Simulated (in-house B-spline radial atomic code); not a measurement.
# Md³⁺: a test of the number of DIIS vectors

How far can the number of DIIS vectors be changed before the Md³⁺ run goes wrong?

Program: in-house B-spline radial atomic code version 1. Level of theory: scalar-relativistic (spin-free one-electron X2C) TPSS, spherical fractional occupations, Fermi nucleus, basis-set limit. These are calculated values, not measurements, unless marked.

## Step 1: What is computed

| Quantity | Value |
| --- | --- |
| element | mendelevium (Z = 101) |
| charge | +3 |
| electrons | 98 |
| configuration | [Rn] 5f12 |
| Hamiltonian | scalar-relativistic (X2C) |
| nucleus | Fermi, rms radius 5.892 fm |

Outer shells as boxes (Hund's rule):

[Rn] 5f12
```
[Rn] core
5f [↑↓][↑↓][↑↓][↑↓][↑↓][↑ ][↑ ]
```

The boxes only draw the filling; these runs are spin-restricted and spherical.

A run counts as converged when the orbital gradient is under the tolerance times 101 hartree (or under the basis's noise floor) and the energy moved by less than 1e-8 hartree times the root of its size. Energy differences under 1e-04 hartree are noise.

## Step 2: Reference run with standard settings

Settings of the run:

```ini
Z = 101
electrons = 98.0
configuration = [Rn] 5f12
hamiltonian = x2c
method = tpss,tpss
spin_polarised = False
nucleus = fermi
rms_radius = 5.892056891708521
mass_number = 258
atomic_mass = 258.098433634
speed_of_light = 137.035999084
knot_spacing = 0.22
spline_order = 8
gauss_points = 12
box_radius = 16.22
max_iterations = 70
damping = 0.5
damped_steps = 3
diis_vectors = 10
tolerance = 1e-08
start = Thomas-Fermi
```

On the command line:

```
$ python run_scf.py task.json out
```

The settings of every run stand in task.json; they run in order.

Results of the run (chosen fields of its result record, rounded):

```text
{
  "status": "converged",
  "scf [iteration, energy, orbital gradient]": [
    [1, -35659.6688907, 0.144],
    [2, -35659.674676, 0.00258],
    [3, -35659.6747373, 0.000746],
    [4, -35659.6747438, 0.000392],
    [5, -35659.6747426, 0.00023],
    [6, -35659.6747442, 9.97e-05],
    [7, -35659.6747446, 1.68e-05],
    [8, -35659.6747446, 3.3e-06],
    [9, -35659.6747446, 1.24e-06],
    [10, -35659.6747446, 2.23e-07]
  ],
  "energy [hartree]": {"total": -35659.6747446, "kinetic": 46299.7552814, "nuclear": -94455.0359545, "coulomb": 13075.3387028, "xc": -579.732774381},
  "orbitals [hartree, bohr; first row names the columns]": [
    ["name", "occ", "eps", "<r>"],
    ["1s", 2.0, -5348.8094, 0.010804],
    ["2s", 2.0, -1037.9601, 0.048353],
    ["2p", 6.0, -840.1342, 0.046485],
    ["3s", 2.0, -270.54915, 0.12726],
    ["3p", 6.0, -216.52552, 0.13306],
    ["3d", 10.0, -172.22005, 0.12301],
    ["4s", 2.0, -73.35939, 0.27457],
    ["4p", 6.0, -55.661216, 0.29822],
    ["4d", 10.0, -38.978213, 0.3102],
    ["5s", 2.0, -17.73645, 0.55753],
    ["5p", 6.0, -12.022873, 0.62917],
    ["4f", 14.0, -22.848171, 0.29985],
    ["5d", 10.0, -6.3355858, 0.7293],
    ["6s", 2.0, -3.3498383, 1.2212],
    ["6p", 6.0, -1.9973578, 1.5176],
    ["5f", 12.0, -1.3022603, 1.0343]
  ],
  "sum_r [bohr^k]": {"-1": 997.2329, "1": 48.46119, "2": 47.48651}
}
```

It took 0.52 s on 1 thread, shared host.

Meta-GGA runs start from a PBE run whose iterations are not counted.

## Step 3: Number of DIIS vectors 0

The settings differ from step 2 so:

```diff
@@ -18,3 +18,3 @@
 damped_steps = 3
-diis_vectors = 10
+diis_vectors = 0
 tolerance = 1e-08
```

From the record:

```text
{
  "status": "converged",
  "scf [iteration, energy, orbital gradient]": [
    [1, -35659.6688907, 0.144],
    [2, -35659.674676, 0.00258],
    [3, -35659.6747373, 0.000746],
    [4, -35659.6747438, 0.000392],
    [5, -35659.6747445, 0.000142],
    [6, -35659.6747446, 7.55e-05],
    [7, -35659.6747446, 3.16e-05],
    [8, -35659.6747446, 1.63e-05],
    [9, -35659.6747446, 7.35e-06],
    [10, -35659.6747446, 4.09e-06],
    [11, -35659.6747446, 3.2e-06],
    [12, -35659.6747446, 2.51e-06],
    [13, -35659.6747446, 1.96e-06],
    [14, -35659.6747446, 1.54e-06],
    [15, -35659.6747446, 1.21e-06],
    [16, -35659.6747446, 9.55e-07]
  ],
  "energy [hartree]": {"total": -35659.6747446, "kinetic": 46299.7553001, "nuclear": -94455.0360094, "coulomb": 13075.3387398, "xc": -579.732775151},
  "orbitals [hartree, bohr; first row names the columns]": [
    ["name", "occ", "eps", "<r>"],
    ["1s", 2.0, -5348.8094, 0.010804],
    ["2s", 2.0, -1037.9601, 0.048353],
    ["2p", 6.0, -840.1342, 0.046485],
    ["3s", 2.0, -270.54915, 0.12726],
    ["3p", 6.0, -216.52552, 0.13306],
    ["3d", 10.0, -172.22005, 0.12301],
    ["4s", 2.0, -73.35939, 0.27457],
    ["4p", 6.0, -55.661216, 0.29822],
    ["4d", 10.0, -38.978213, 0.3102],
    ["5s", 2.0, -17.73645, 0.55753],
    ["5p", 6.0, -12.022872, 0.62917],
    ["4f", 14.0, -22.84817, 0.29985],
    ["5d", 10.0, -6.3355855, 0.7293],
    ["6s", 2.0, -3.3498381, 1.2212],
    ["6p", 6.0, -1.9973577, 1.5176],
    ["5f", 12.0, -1.3022601, 1.0343]
  ],
  "sum_r [bohr^k]": {"-1": 997.2329, "1": 48.46119, "2": 47.48651},
  "energy_minus_base [hartree]": 4.43833414e-10
}
```

Run time: 0.39 s. Hardware: 1 thread, shared host.

energy_minus_base is the energy less that of the reference run.

## Step 4: Number of DIIS vectors 2

The settings differ from step 3 so:

```diff
@@ -18,3 +18,3 @@
 damped_steps = 3
-diis_vectors = 0
+diis_vectors = 2
 tolerance = 1e-08
```

From the record:

```text
{
  "status": "converged",
  "scf [iteration, energy, orbital gradient]": [
    [1, -35659.6688907, 0.144],
    [2, -35659.674676, 0.00258],
    [3, -35659.6747373, 0.000746],
    [4, -35659.6747438, 0.000392],
    [5, -35659.6747426, 0.00023],
    [6, -35659.6747442, 9.97e-05],
    [7, -35659.6747446, 2.54e-05],
    [8, -35659.6747446, 5.44e-06],
    [9, -35659.6747446, 1.81e-06],
    [10, -35659.6747446, 1.11e-06],
    [11, -35659.6747446, 6.99e-07]
  ],
  "energy [hartree]": {"total": -35659.6747446, "kinetic": 46299.7556661, "nuclear": -94455.0369616, "coulomb": 13075.3393392, "xc": -579.73278827},
  "orbitals [hartree, bohr; first row names the columns]": [
    ["name", "occ", "eps", "<r>"],
    ["1s", 2.0, -5348.8094, 0.010804],
    ["2s", 2.0, -1037.9601, 0.048353],
    ["2p", 6.0, -840.13419, 0.046485],
    ["3s", 2.0, -270.54914, 0.12726],
    ["3p", 6.0, -216.52551, 0.13306],
    ["3d", 10.0, -172.22004, 0.12301],
    ["4s", 2.0, -73.359382, 0.27457],
    ["4p", 6.0, -55.661209, 0.29822],
    ["4d", 10.0, -38.978206, 0.3102],
    ["5s", 2.0, -17.736445, 0.55753],
    ["5p", 6.0, -12.022868, 0.62917],
    ["4f", 14.0, -22.848163, 0.29985],
    ["5d", 10.0, -6.3355813, 0.7293],
    ["6s", 2.0, -3.349836, 1.2212],
    ["6p", 6.0, -1.9973563, 1.5176],
    ["5f", 12.0, -1.3022572, 1.0343]
  ],
  "sum_r [bohr^k]": {"-1": 997.2329, "1": 48.46119, "2": 47.48648},
  "energy_minus_base [hartree]": 4.80213203e-10
}
```

Wall time 0.33 s (1 thread, shared host).

## Step 5: Number of DIIS vectors 4

The settings differ from step 4 so:

```diff
@@ -18,3 +18,3 @@
 damped_steps = 3
-diis_vectors = 2
+diis_vectors = 4
 tolerance = 1e-08
```

From the record:

```text
{
  "status": "converged",
  "scf [iteration, energy, orbital gradient]": [
    [1, -35659.6688907, 0.144],
    [2, -35659.674676, 0.00258],
    [3, -35659.6747373, 0.000746],
    [4, -35659.6747438, 0.000392],
    [5, -35659.6747426, 0.00023],
    [6, -35659.6747442, 9.97e-05],
    [7, -35659.6747446, 1.68e-05],
    [8, -35659.6747446, 3.3e-06],
    [9, -35659.6747446, 1.38e-06],
    [10, -35659.6747446, 2.25e-07]
  ],
  "energy [hartree]": {"total": -35659.6747446, "kinetic": 46299.7552742, "nuclear": -94455.035931, "coulomb": 13075.3386863, "xc": -579.732774046},
  "orbitals [hartree, bohr; first row names the columns]": [
    ["name", "occ", "eps", "<r>"],
    ["1s", 2.0, -5348.8094, 0.010804],
    ["2s", 2.0, -1037.9601, 0.048353],
    ["2p", 6.0, -840.1342, 0.046485],
    ["3s", 2.0, -270.54915, 0.12726],
    ["3p", 6.0, -216.52552, 0.13306],
    ["3d", 10.0, -172.22005, 0.12301],
    ["4s", 2.0, -73.35939, 0.27457],
    ["4p", 6.0, -55.661216, 0.29822],
    ["4d", 10.0, -38.978214, 0.3102],
    ["5s", 2.0, -17.73645, 0.55753],
    ["5p", 6.0, -12.022873, 0.62917],
    ["4f", 14.0, -22.848171, 0.29985],
    ["5d", 10.0, -6.3355859, 0.7293],
    ["6s", 2.0, -3.3498383, 1.2212],
    ["6p", 6.0, -1.9973578, 1.5176],
    ["5f", 12.0, -1.3022605, 1.0343]
  ],
  "sum_r [bohr^k]": {"-1": 997.2329, "1": 48.4612, "2": 47.48651},
  "energy_minus_base [hartree]": 4.29281499e-10
}
```

It took 0.31 s on 1 thread, shared host.

## Step 6: Number of DIIS vectors 20

The settings differ from step 5 so:

```diff
@@ -18,3 +18,3 @@
 damped_steps = 3
-diis_vectors = 4
+diis_vectors = 20
 tolerance = 1e-08
```

From the record:

```text
{
  "status": "converged",
  "scf [iteration, energy, orbital gradient]": [
    [1, -35659.6688907, 0.144],
    [2, -35659.674676, 0.00258],
    [3, -35659.6747373, 0.000746],
    [4, -35659.6747438, 0.000392],
    [5, -35659.6747426, 0.00023],
    [6, -35659.6747442, 9.97e-05],
    [7, -35659.6747446, 1.68e-05],
    [8, -35659.6747446, 3.3e-06],
    [9, -35659.6747446, 1.24e-06],
    [10, -35659.6747446, 2.23e-07]
  ],
  "energy [hartree]": {"total": -35659.6747446, "kinetic": 46299.7552814, "nuclear": -94455.0359545, "coulomb": 13075.3387028, "xc": -579.732774381},
  "orbitals [hartree, bohr; first row names the columns]": [
    ["name", "occ", "eps", "<r>"],
    ["1s", 2.0, -5348.8094, 0.010804],
    ["2s", 2.0, -1037.9601, 0.048353],
    ["2p", 6.0, -840.1342, 0.046485],
    ["3s", 2.0, -270.54915, 0.12726],
    ["3p", 6.0, -216.52552, 0.13306],
    ["3d", 10.0, -172.22005, 0.12301],
    ["4s", 2.0, -73.35939, 0.27457],
    ["4p", 6.0, -55.661216, 0.29822],
    ["4d", 10.0, -38.978213, 0.3102],
    ["5s", 2.0, -17.73645, 0.55753],
    ["5p", 6.0, -12.022873, 0.62917],
    ["4f", 14.0, -22.848171, 0.29985],
    ["5d", 10.0, -6.3355858, 0.7293],
    ["6s", 2.0, -3.3498383, 1.2212],
    ["6p", 6.0, -1.9973578, 1.5176],
    ["5f", 12.0, -1.3022603, 1.0343]
  ],
  "sum_r [bohr^k]": {"-1": 997.2329, "1": 48.46119, "2": 47.48651},
  "energy_minus_base [hartree]": 4.29281499e-10
}
```

It took 0.31 s on 1 thread, shared host.

## Step 7: What each setting did

| run | outcome | iterations | energy less the reference (hartree) |
| --- | --- | --- | --- |
| reference | converged | 10 | 0 |
| number of DIIS vectors 0 | converged | 16 | below noise |
| number of DIIS vectors 2 | converged | 11 | below noise |
| number of DIIS vectors 4 | converged | 10 | below noise |
| number of DIIS vectors 20 | converged | 10 | below noise |

Of 4 changed inputs, 4 gave the reference energy within 1e-04 hartree. Among the runs that reach the reference energy the iterations number 10 to 16, against 10: this setting changes the number of steps, not the answer. No value tried here spoils the result.
